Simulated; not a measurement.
**C2H8FNSi: molecular dynamics**

Purpose: to follow the molecule's vibrations and see whether its bonds hold. The start is relaxed first. Runs: 209 steps of 0.5 fs under a Langevin thermostat at 3000 K; 301 steps of 0.5 fs under a Langevin thermostat at 2000 K. SMILES of the start: NC(F)C[SiH3].

Program: an electronic-structure code. Level of theory: UKS PBE0-D4/STO-3G. These are calculated values, not measurements.

## 1. The system as given

Bond lengths: N1–C2 1.440 Å, C2–F3 1.331 Å, C2–C4 1.501 Å, C4–Si5 1.907 Å, N1–H6 1.091 Å, N1–H7 1.031 Å, C2–H8 1.054 Å, C4–H9 1.039 Å, C4–H10 1.159 Å, Si5–H11 1.464 Å, Si5–H12 1.477 Å, Si5–H13 1.425 Å. Angles (14 of 21 angles, heavy atoms first): N1–C2–F3 104.4°, N1–C2–C4 113.0°, F3–C2–C4 105.7°, C2–C4–Si5 113.3°, N1–C2–H8 109.4°, F3–C2–H8 107.2°, C4–C2–H8 116.2°, C2–N1–H6 107.4°, C2–N1–H7 109.2°, C2–C4–H9 113.2°, C2–C4–H10 106.8°, Si5–C4–H9 111.5°, Si5–C4–H10 104.7°, C4–Si5–H11 109.2°.

As a file:

```xyz
13

N     0.6756    0.7598    1.9841
C     0.3959   -0.1992    0.9465
F     1.5870   -0.7049    0.6338
C    -0.1205    0.4343   -0.3122
Si   -0.6379   -0.8352   -1.6373
H    -0.1800    1.4332    2.0460
H     1.4368    1.3829    1.6739
H    -0.1829   -0.9863    1.3427
H     0.5216    1.1513   -0.7023
H    -1.1007    0.9850   -0.0328
H    -1.2923   -0.1361   -2.7453
H    -1.5917   -1.7982   -1.0507
H     0.5094   -1.5215   -2.1314
```

## 2. Preparing the start

Input file input.yaml:

```yaml
crystal:
  periodic: [false, false, false]
  atoms:
    - { symbol: "N", position_ang: [0.6756, 0.7598, 1.9841] }
    - { symbol: C, position_ang: [0.3959, -0.1992, 0.9465] }
    - { symbol: F, position_ang: [1.587, -0.7049, 0.6338] }
    - { symbol: C, position_ang: [-0.1205, 0.4343, -0.3122] }
    - { symbol: Si, position_ang: [-0.6379, -0.8352, -1.6373] }
    - { symbol: H, position_ang: [-0.18, 1.4332, 2.046] }
    - { symbol: H, position_ang: [1.4368, 1.3829, 1.6739] }
    - { symbol: H, position_ang: [-0.1829, -0.9863, 1.3427] }
    - { symbol: H, position_ang: [0.5216, 1.1513, -0.7023] }
    - { symbol: H, position_ang: [-1.1007, 0.985, -0.0328] }
    - { symbol: H, position_ang: [-1.2923, -0.1361, -2.7453] }
    - { symbol: H, position_ang: [-1.5917, -1.7982, -1.0507] }
    - { symbol: H, position_ang: [0.5094, -1.5215, -2.1314] }
magnetization:
  spin_polarized: true
basis:
  gaussian: { orbitals: STO-3G }
hamiltonian:
  xc: pbe0
  dispersion: d4
relax:
  f_tol: 0.02
  max_steps: 40
```

Command:

```console
dft run input.yaml --threads 1 --pin off --max-ram 2048MiB --backend cpu --events-out ev --progress --plain --runs-dir out
```

Log (excerpt; [...] marks lines left out):

```text
Warning: RAYON_NUM_THREADS=1 ignored (pool sized by the plan → 1); use --threads N
[...]
Functional definition: PBE0
[...]
545 factors; integrals over basis functions are off by at most 1.2e-5 eV
[...]
mean field -14102.27024594 eV, -518.2488726763 hartree, gradient 4.9e-5 eV, S^2 0.000000; 0 other end points of the search recorded, 0 dependent functions left out
[...]
reference -14102.27026334 eV, -518.2488733155 hartree; 25, 25 occupied and 12, 12 virtual orbitals, 545 factors
relax step   1: F+E_penalty+E_count = -14102.47657072 eV  Δ(F+E_penalty+E_count) = +0.000e0 eV  max|allowed force component| = 6.404e0 eV/Å  Δτ_max = 0.0000 Å  (22 SCF iters, accepted)
[...]
relax step   3: F+E_penalty+E_count = -14103.36913126 eV  Δ(F+E_penalty+E_count) = -4.773e-2 eV  max|allowed force component| = 3.513e-1 eV/Å  Δτ_max = 0.0822 Å  (25 SCF iters, accepted)
[...]
relax step   5: F+E_penalty+E_count = -14103.38775913 eV  Δ(F+E_penalty+E_count) = -6.374e-3 eV  max|allowed force component| = 2.152e-1 eV/Å  Δτ_max = 0.0692 Å  (25 SCF iters, accepted)
[...]
relax step   7: F+E_penalty+E_count = -14103.39328198 eV  Δ(F+E_penalty+E_count) = -8.726e-4 eV  max|allowed force component| = 3.218e-2 eV/Å  Δτ_max = 0.0272 Å  (25 SCF iters, accepted)
[...]
relax step   9: F+E_penalty+E_count = -14103.39363778 eV  Δ(F+E_penalty+E_count) = -1.946e-4 eV  max|allowed force component| = 2.178e-2 eV/Å  Δτ_max = 0.0235 Å  (25 SCF iters, accepted)
[...]
545 factors; integrals over basis functions are off by at most 1.5e-5 eV
mean field -14103.18946194 eV, -518.2826532412 hartree, gradient 6.9e-6 eV, S^2 0.000000; 1 other end points of the search recorded, 0 dependent functions left out
[...]
reference -14103.18947925 eV, -518.2826538772 hartree; 25, 25 occupied and 12, 12 virtual orbitals, 545 factors
Total energy: -14103.39385498 eV, -518.2901645470 hartree
Atom 0 at     0.841345     0.802931     2.006613 Å, force     0.006638     0.009926    -0.007958 eV/Å
Atom 1 at     0.387985    -0.198308     0.963154 Å, force     0.007799    -0.015235    -0.001434 eV/Å
Atom 2 at     1.484660    -1.001058     0.635657 Å, force    -0.016765     0.012187     0.002253 eV/Å
Atom 3 at    -0.215310     0.442838    -0.336427 Å, force     0.006461     0.004276     0.003462 eV/Å
Atom 4 at    -0.607298    -0.825498    -1.664122 Å, force     0.000548    -0.015790    -0.007456 eV/Å
Atom 5 at    -0.044710     1.297081     2.299879 Å, force    -0.000306    -0.000929    -0.002589 eV/Å
Atom 6 at     1.351762     1.554272     1.465660 Å, force    -0.007642    -0.010132     0.006783 eV/Å
Atom 7 at    -0.401851    -0.817696     1.459671 Å, force     0.004607     0.003497    -0.003278 eV/Å
Atom 8 at     0.497693     1.182898    -0.724174 Å, force    -0.001231    -0.001069     0.000062 eV/Å
Atom 9 at    -1.126348     0.987261    -0.056506 Å, force    -0.001025     0.001249     0.002016 eV/Å
Atom 10 at    -1.300444    -0.181296    -2.754301 Å, force     0.002893    -0.000926     0.007211 eV/Å
Atom 11 at    -1.453691    -1.856806    -1.113846 Å, force     0.005888     0.008290    -0.002881 eV/Å
Atom 12 at     0.606508    -1.421518    -2.166257 Å, force    -0.007864     0.004656     0.003809 eV/Å
Dipole moment:    -0.338477     0.290241    -0.235242 e Å
```

Wall time 47 s (1 thread of Arm Neoverse V1, shared host); peak memory 0.17 GiB.

The steps of the relaxation:

```
step  energy from step 1 (eV)  largest force component (eV/Å)
   1                   0.0000                          6.4043
   2                  -0.8448                          0.7914
   3                  -0.8926                          0.3513
   4                  -0.9048                          0.2290
   5                  -0.9112                          0.2152
   6                  -0.9158                          0.0853
   7                  -0.9167                          0.0322
   8                  -0.9169                          0.0090
   9                  -0.9171                          0.0218
  10                  -0.9172                          0.0301
  11                  -0.9173                          0.0168
```

Step 1 is the start.

After: Bond lengths: N1–C2 1.516 Å, C2–F3 1.398 Å, C2–C4 1.570 Å, C4–Si5 1.878 Å, N1–H6 1.056 Å, N1–H7 1.057 Å, C2–H8 1.120 Å, C4–H9 1.098 Å, C4–H10 1.098 Å, Si5–H11 1.444 Å, Si5–H12 1.443 Å, Si5–H13 1.442 Å. Angles (14 of 21 angles, heavy atoms first): N1–C2–F3 107.8°, N1–C2–C4 114.5°, F3–C2–C4 110.0°, C2–C4–Si5 112.9°, N1–C2–H8 105.7°, F3–C2–H8 109.9°, C4–C2–H8 108.8°, C2–N1–H6 104.4°, C2–N1–H7 105.2°, C2–C4–H9 108.5°, C2–C4–H10 108.1°, Si5–C4–H9 109.9°, Si5–C4–H10 110.0°, C4–Si5–H11 109.4°.

## 3. Run 1

209 steps of 0.5 fs under a Langevin thermostat at 3000 K, from the relaxed start. H is given a mass of 10 u.

Input file input.yaml:

```yaml
crystal:
  periodic: [false, false, false]
  atoms:
    - { symbol: "N", position_ang: [0.841345, 0.802931, 2.006613] }
    - { symbol: C, position_ang: [0.387985, -0.198308, 0.963154] }
    - { symbol: F, position_ang: [1.48466, -1.001058, 0.635657] }
    - { symbol: C, position_ang: [-0.21531, 0.442838, -0.336427] }
    - { symbol: Si, position_ang: [-0.607298, -0.825498, -1.664122] }
    - { symbol: H, position_ang: [-0.04471, 1.297081, 2.299879] }
    - { symbol: H, position_ang: [1.351762, 1.554272, 1.46566] }
    - { symbol: H, position_ang: [-0.401851, -0.817696, 1.459671] }
    - { symbol: H, position_ang: [0.497693, 1.182898, -0.724174] }
    - { symbol: H, position_ang: [-1.126348, 0.987261, -0.056506] }
    - { symbol: H, position_ang: [-1.300444, -0.181296, -2.754301] }
    - { symbol: H, position_ang: [-1.453691, -1.856806, -1.113846] }
    - { symbol: H, position_ang: [0.606508, -1.421518, -2.166257] }
magnetization:
  spin_polarized: true
basis:
  gaussian: { orbitals: STO-3G }
hamiltonian:
  xc: pbe0
  dispersion: d4
md:
  timestep: 0.5
  n_steps: 209
  ensemble: nvt_langevin
  temperature: 3000.0
  initial_velocities: maxwell_boltzmann
  seed: 248807
  friction: 0.05
  masses: [{ species: H, mass: 10.0 }]
```

Command:

```console
dft run input.yaml --threads 1 --pin off --max-ram 2048MiB --backend cpu --events-out ev --progress --plain --runs-dir out
```

Log (excerpt; [...] marks lines left out):

```text
Warning: RAYON_NUM_THREADS=1 ignored (pool sized by the plan → 1); use --threads N
[...]
[... 1 set-up line as earlier in the session ...]
[...]
545 factors; integrals over basis functions are off by at most 1.2e-5 eV
[...]
mean field -14103.18948055 eV, -518.2826539249 hartree, gradient 1.7e-5 eV, S^2 0.000000; 0 other end points of the search recorded, 0 dependent functions left out
[...]
reference -14103.18949811 eV, -518.2826545703 hartree; 25, 25 occupied and 12, 12 virtual orbitals, 545 factors
md step     0: t =     0.00 fs  T =  2769.2 K  F+E_penalty+E_count = -14103.39385627 eV  E_kin = 4.653360 eV  (23 SCF iters)
[...]
md step    26: t =    13.00 fs  T =  2323.3 K  F+E_penalty+E_count = -14101.22561441 eV  E_kin = 3.904084 eV  (26 SCF iters)
[...]
md step    52: t =    26.00 fs  T =  3130.3 K  F+E_penalty+E_count = -14101.78833042 eV  E_kin = 5.260042 eV  (26 SCF iters, 3 dispersion substeps)
[...]
md step    78: t =    39.00 fs  T =  2328.5 K  F+E_penalty+E_count = -14100.89113223 eV  E_kin = 3.912837 eV  (27 SCF iters, 3 dispersion substeps)
[...]
md step   104: t =    52.00 fs  T =  2927.2 K  F+E_penalty+E_count = -14099.84353018 eV  E_kin = 4.918841 eV  (30 SCF iters, 3 dispersion substeps)
md step   105: t =    52.50 fs  T =  2914.1 K  F+E_penalty+E_count = -14099.77527476 eV  E_kin = 4.896836 eV  (31 SCF iters, 3 dispersion substeps)
```

## 4. More of the same log: dynamics from the start

The log, continued (excerpt; [...] marks lines left out):

```text
md step   106: t =    53.00 fs  T =  2439.2 K  F+E_penalty+E_count = -14099.68953356 eV  E_kin = 4.098745 eV  (31 SCF iters, 3 dispersion substeps)
[...]
md step   132: t =    66.00 fs  T =  2466.5 K  F+E_penalty+E_count = -14100.72782054 eV  E_kin = 4.144635 eV  (28 SCF iters, 3 dispersion substeps)
[...]
md step   158: t =    79.00 fs  T =  2371.7 K  F+E_penalty+E_count = -14099.64471195 eV  E_kin = 3.985420 eV  (27 SCF iters, 3 dispersion substeps)
[...]
md step   184: t =    92.00 fs  T =  2972.7 K  F+E_penalty+E_count = -14098.61774179 eV  E_kin = 4.995346 eV  (30 SCF iters, 3 dispersion substeps)
[...]
md step   208: t =   104.00 fs  T =  2822.7 K  F+E_penalty+E_count = -14099.69426496 eV  E_kin = 4.743291 eV  (28 SCF iters, 3 dispersion substeps)
[...]
Atom 3 at    -0.305458     0.862739    -0.239945 Å, force     1.370156     2.963066    -0.492390 eV/Å
Atom 4 at    -1.005400    -0.080705    -1.623359 Å, force     0.663226    -0.150022    -1.206290 eV/Å
Atom 5 at     0.915886     0.094715     2.703617 Å, force     1.812522     1.620325    -2.417387 eV/Å
Atom 6 at     1.296026     1.404625     1.503851 Å, force     0.880351    -1.432938     1.897763 eV/Å
Atom 7 at    -0.003481    -1.130053     1.132925 Å, force     0.223465     2.189853    -2.081882 eV/Å
Atom 8 at     0.158961     1.781409    -1.025131 Å, force    -0.217566    -2.867621     4.383884 eV/Å
Atom 9 at    -0.878716     1.271649     0.640937 Å, force    -0.218692     0.222626    -1.711149 eV/Å
Atom 10 at    -2.033396     0.526957    -2.460495 Å, force     0.658110     0.056390    -0.035884 eV/Å
Atom 11 at    -1.559845    -1.089054    -0.909948 Å, force    -1.506478    -2.643415     0.643517 eV/Å
Atom 12 at     0.310076    -0.547645    -2.161515 Å, force    -1.509908     0.328532    -0.418190 eV/Å
Dipole moment:    -0.590692     0.233879    -0.157408 e Å
```

Run time: 13 min. Hardware: 1 thread of Arm Neoverse V1, shared host; peak memory 0.14 GiB.

## 5. The trajectory

The trajectory, every 9 steps (energies from step 0):

| time (fs) | T (K) | potential energy change (meV/atom) |
| --- | --- | --- |
| 0.0 | 2769 | 0.0 |
| 4.5 | 2109 | 120.5 |
| 9.0 | 1718 | 210.4 |
| 13.5 | 2443 | 160.7 |
| 18.0 | 2044 | 191.2 |
| 22.5 | 2409 | 151.6 |
| 27.0 | 2412 | 132.8 |
| 31.5 | 2088 | 195.5 |
| 36.0 | 2134 | 212.6 |
| 40.5 | 2278 | 190.8 |
| 45.0 | 2796 | 226.9 |
| 49.5 | 2856 | 270.2 |
| 54.0 | 2161 | 297.2 |
| 58.5 | 2455 | 280.2 |
| 63.0 | 2976 | 167.8 |
| 67.5 | 2278 | 251.5 |
| 72.0 | 3418 | 255.0 |
| 76.5 | 2668 | 239.7 |
| 81.0 | 2388 | 312.7 |
| 85.5 | 2674 | 302.1 |
| 90.0 | 3232 | 367.4 |
| 94.5 | 2535 | 343.9 |
| 99.0 | 2360 | 281.7 |
| 103.5 | 2804 | 276.7 |
| 104.5 | 2841 | 293.1 |

time (fs), T (K) and a bar:
```
      0.0       2769 ###################
      4.5       2109 #######
      9.0       1718 
     13.5       2443 #############
     18.0       2044 ######
     22.5       2409 ############
     27.5       2231 #########
     32.0       1798 #
     36.5       2063 ######
     41.0       2320 ###########
     45.5       2692 #################
     50.0       2693 #################
     54.5       2138 ########
     59.0       2677 #################
     63.5       2942 ######################
     68.0       2183 ########
     72.5       3132 #########################
     77.0       2425 #############
     82.0       2127 #######
     86.5       3391 ##############################
     91.0       3000 #######################
     95.5       2179 ########
    100.0       2443 #############
    104.5       2841 ####################
```

## 6. Positions and forces

Extended XYZ, with forces in eV/Å:

```xyz
13
time_fs=13.0 T=2323 dE=2.1682
N     0.927    0.691    1.964   -2.520    1.040    1.378
C     0.319   -0.142    0.895    0.529    2.016   -0.956
F     1.325   -0.942    0.652    3.491   -4.550   -2.286
C    -0.292    0.500   -0.408    2.769    3.639    1.363
Si   -0.659   -0.761   -1.629    0.760   -1.316   -3.612
H    -0.036    0.935    2.388    1.579    1.393    0.578
H     1.245    1.530    1.448    0.282    1.484    0.004
H    -0.473   -0.558    1.439   -2.714   -2.247    0.966
H     0.577    1.136   -0.969   -2.763   -0.777    2.297
H    -1.119    1.070    0.141    0.849   -0.055   -2.324
H    -1.499   -0.310   -2.785    1.121   -0.135    0.854
H    -1.401   -1.687   -1.011   -2.234   -2.281    1.590
H     0.532   -1.644   -2.010   -1.150    1.789    0.147
13
time_fs=26.0 T=3130 dE=1.6055
N     0.945    0.658    2.054   -0.269    1.103   -2.756
C     0.333   -0.148    0.843   -0.464    1.829    1.637
F     1.319   -0.992    0.426    0.224   -1.687    0.164
C    -0.208    0.628   -0.402    1.958   -3.074   -1.565
Si   -0.708   -0.743   -1.556   -1.755    0.552   -1.278
H     0.027    0.836    2.548    0.167    0.892    0.437
H     1.153    1.613    1.524   -0.346   -1.360    1.617
H    -0.689   -0.501    1.333    2.214   -0.937   -1.132
H     0.298    1.279   -1.073    2.131    1.138    0.403
H    -0.941    1.147    0.032   -4.546    2.741    1.273
H    -1.364   -0.346   -2.812    0.332    0.322    0.697
H    -1.739   -1.419   -0.843   -0.005   -0.975    0.172
H     0.431   -1.458   -2.025    0.359   -0.543    0.330
13
time_fs=39.0 T=2329 dE=2.5027
N     1.072    0.658    2.103   -2.583    4.085   -1.864
C     0.433   -0.109    0.849    0.959   -2.293   -0.071
F     1.336   -1.214    0.419   -1.855    2.890    1.205
C    -0.200    0.651   -0.384   -2.320    2.603    1.577
Si   -0.857   -0.680   -1.536    4.618    1.896   -2.635
H     0.146    0.926    2.697    1.653   -1.344   -1.010
H     1.104    1.751    1.674    0.759   -3.250    0.934
H    -0.527   -0.578    1.242    1.079   -0.267    0.207
H     0.264    1.491   -0.927    1.215   -0.594    0.399
H    -1.033    1.219    0.193    0.915   -1.138   -1.469
H    -1.348   -0.326   -2.829   -1.295    0.771    0.132
H    -1.766   -1.229   -0.677   -1.361   -2.278    0.896
H     0.499   -1.045   -2.186   -1.783   -1.081    1.699
13
time_fs=52.0 T=2927 dE=3.5503
N     1.182    0.788    2.008   -1.222   -2.486   -1.750
C     0.459   -0.279    0.749   -1.348    4.253    1.731
F     1.231   -1.346    0.434    1.921    0.158   -0.666
C    -0.204    0.705   -0.375   -0.445    2.883    2.364
Si   -0.889   -0.516   -1.610   -0.962   -0.029    2.481
H     0.458    0.635    2.783    0.166   -0.036   -0.159
H     0.983    1.843    1.799   -0.351   -1.411   -0.817
H    -0.501   -0.795    1.040    0.248    0.657    1.510
H     0.314    1.741   -0.583   -0.207   -2.953   -0.368
H    -1.035    1.091    0.291    0.475   -0.475   -0.883
H    -1.581   -0.206   -2.776   -1.570    1.001   -0.780
H    -1.861   -1.298   -0.571    2.350    0.574   -2.549
H     0.358   -0.673   -2.252    0.945   -2.136   -0.113
13
time_fs=65.5 T=2549 dE=2.5136
N     1.241    0.678    1.905   -0.864   -1.683   -2.662
C     0.491   -0.106    0.670    0.026   -3.395    5.237
F     1.366   -1.223    0.356   -0.043    2.504   -1.201
C    -0.261    0.851   -0.214    1.346   -2.245   -2.512
Si   -0.911   -0.217   -1.535    0.976   -0.839   -2.556
H     0.690    0.412    2.765   -0.260    0.264   -0.021
H     1.014    1.695    1.717   -0.326   -0.133    0.306
H    -0.394   -0.805    0.967    0.867    1.527    1.154
H     0.298    1.664   -0.462    1.819    3.176   -1.234
H    -1.143    1.096    0.219   -2.901    1.659    2.886
H    -1.930   -0.046   -2.519    0.117    1.609   -0.699
H    -1.701   -1.109   -0.846   -0.271   -1.925    1.439
H     0.302   -0.705   -2.161   -0.487   -0.520   -0.136
13
time_fs=78.5 T=2928 dE=3.6135
N     1.256    0.525    1.750    0.303    1.016    7.586
C     0.583   -0.186    0.748   -1.346    0.947   -4.675
F     1.570   -1.013    0.128   -1.345    0.603   -0.108
C    -0.306    0.810   -0.251    3.947    3.676    0.965
Si   -0.854   -0.102   -1.632   -0.355   -2.291   -4.212
H     0.878    0.182    2.832    1.478    1.234   -4.308
H     1.015    1.552    1.747   -0.086   -0.301   -0.262
H    -0.287   -0.715    1.020   -1.368   -2.678    1.755
H     0.456    1.671   -0.657   -2.905   -1.685    1.975
H    -1.326    1.068    0.189    2.267    0.840    0.570
H    -2.193    0.282   -2.268    2.470    0.777   -0.600
H    -1.569   -1.037   -1.010   -1.336   -3.349    2.101
H     0.380   -0.881   -2.077   -1.722    1.212   -0.788
13
time_fs=91.5 T=3139 dE=4.7865
N     1.381    0.467    1.899    0.278    0.698   -6.453
C     0.703   -0.261    0.643   -1.915    2.325   -0.109
F     1.724   -0.903   -0.030   -1.053   -0.180   -0.161
C    -0.353    0.933   -0.411   -2.825   -8.418    8.338
Si   -0.990   -0.050   -1.799   -1.208   -3.246    3.211
H     0.940   -0.017    2.678   -1.741    0.848    1.807
H     1.048    1.447    1.534    0.080   -1.177    3.037
H    -0.201   -0.886    1.043    1.871   -0.136   -0.783
H     0.241    1.549   -0.834    5.085    6.957   -1.867
H    -1.060    1.070    0.521    1.488    1.311   -2.995
H    -2.271    0.558   -2.223    1.281   -0.109   -1.392
H    -1.587   -1.092   -0.936   -0.026    0.089   -0.921
H     0.289   -0.802   -2.067   -1.314    1.038   -1.713
13
time_fs=104.5 T=2841 dE=3.8109
N     1.585    0.346    1.769   -5.554    1.133    0.138
C     0.550   -0.233    0.553    6.159   -1.337    2.753
F     1.751   -0.782   -0.071   -2.760   -0.083   -1.453
C    -0.305    0.863   -0.240    1.370    2.963   -0.492
Si   -1.005   -0.081   -1.623    0.663   -0.150   -1.206
H     0.916    0.095    2.704    1.812    1.620   -2.417
H     1.296    1.405    1.504    0.880   -1.433    1.898
H    -0.004   -1.130    1.133    0.224    2.190   -2.082
H     0.159    1.781   -1.025   -0.218   -2.868    4.384
H    -0.879    1.272    0.641   -0.219    0.223   -1.711
H    -2.033    0.527   -2.461    0.658    0.056   -0.036
H    -1.560   -1.089   -0.910   -1.506   -2.643    0.643
H     0.310   -0.548   -2.162   -1.510    0.329   -0.418
```

On run 1: Against a set 3000 K the second half averages 2668 K with a spread of 429 K. The bonds all hold.

## 7. Run 2

301 steps of 0.5 fs under a Langevin thermostat at 2000 K, from the relaxed start.

input.yaml, as its differences from that of step 3:

```diff
@@ -25,8 +25,7 @@
   timestep: 0.5
-  n_steps: 209
+  n_steps: 301
   ensemble: nvt_langevin
-  temperature: 3000.0
+  temperature: 2000.0
   initial_velocities: maxwell_boltzmann
-  seed: 248807
-  friction: 0.05
-  masses: [{ species: H, mass: 10.0 }]
+  seed: 446379
+  friction: 0.005
```

Command:

```console
dft run input.yaml --threads 1 --pin off --max-ram 2048MiB --backend cpu --events-out ev --progress --plain --runs-dir out
```

Log (excerpt; [...] marks lines left out):

```text
Warning: RAYON_NUM_THREADS=1 ignored (pool sized by the plan → 1); use --threads N
[...]
[... 1 set-up line as earlier in the session ...]
[...]
545 factors; integrals over basis functions are off by at most 1.2e-5 eV
[...]
mean field -14103.18948055 eV, -518.2826539249 hartree, gradient 1.7e-5 eV, S^2 0.000000; 0 other end points of the search recorded, 0 dependent functions left out
[...]
reference -14103.18949811 eV, -518.2826545703 hartree; 25, 25 occupied and 12, 12 virtual orbitals, 545 factors
md step     0: t =     0.00 fs  T =  1846.2 K  F+E_penalty+E_count = -14103.39385627 eV  E_kin = 3.102240 eV  (23 SCF iters)
[...]
md step    21: t =    10.50 fs  T =  1091.5 K  F+E_penalty+E_count = -14101.90283925 eV  E_kin = 1.834112 eV  (27 SCF iters, 3 dispersion substeps)
[...]
md step    42: t =    21.00 fs  T =   752.2 K  F+E_penalty+E_count = -14101.51616099 eV  E_kin = 1.264014 eV  (27 SCF iters, 3 dispersion substeps)
[...]
md step    63: t =    31.50 fs  T =   969.0 K  F+E_penalty+E_count = -14101.84484764 eV  E_kin = 1.628267 eV  (27 SCF iters, 3 dispersion substeps)
[...]
md step    83: t =    41.50 fs  T =  1177.9 K  F+E_penalty+E_count = -14101.72971302 eV  E_kin = 1.979323 eV  (27 SCF iters, 3 dispersion substeps)
md step    84: t =    42.00 fs  T =  1287.7 K  F+E_penalty+E_count = -14101.90155605 eV  E_kin = 2.163817 eV  (27 SCF iters, 3 dispersion substeps)
```

(Part 1 of 2 ends here.)
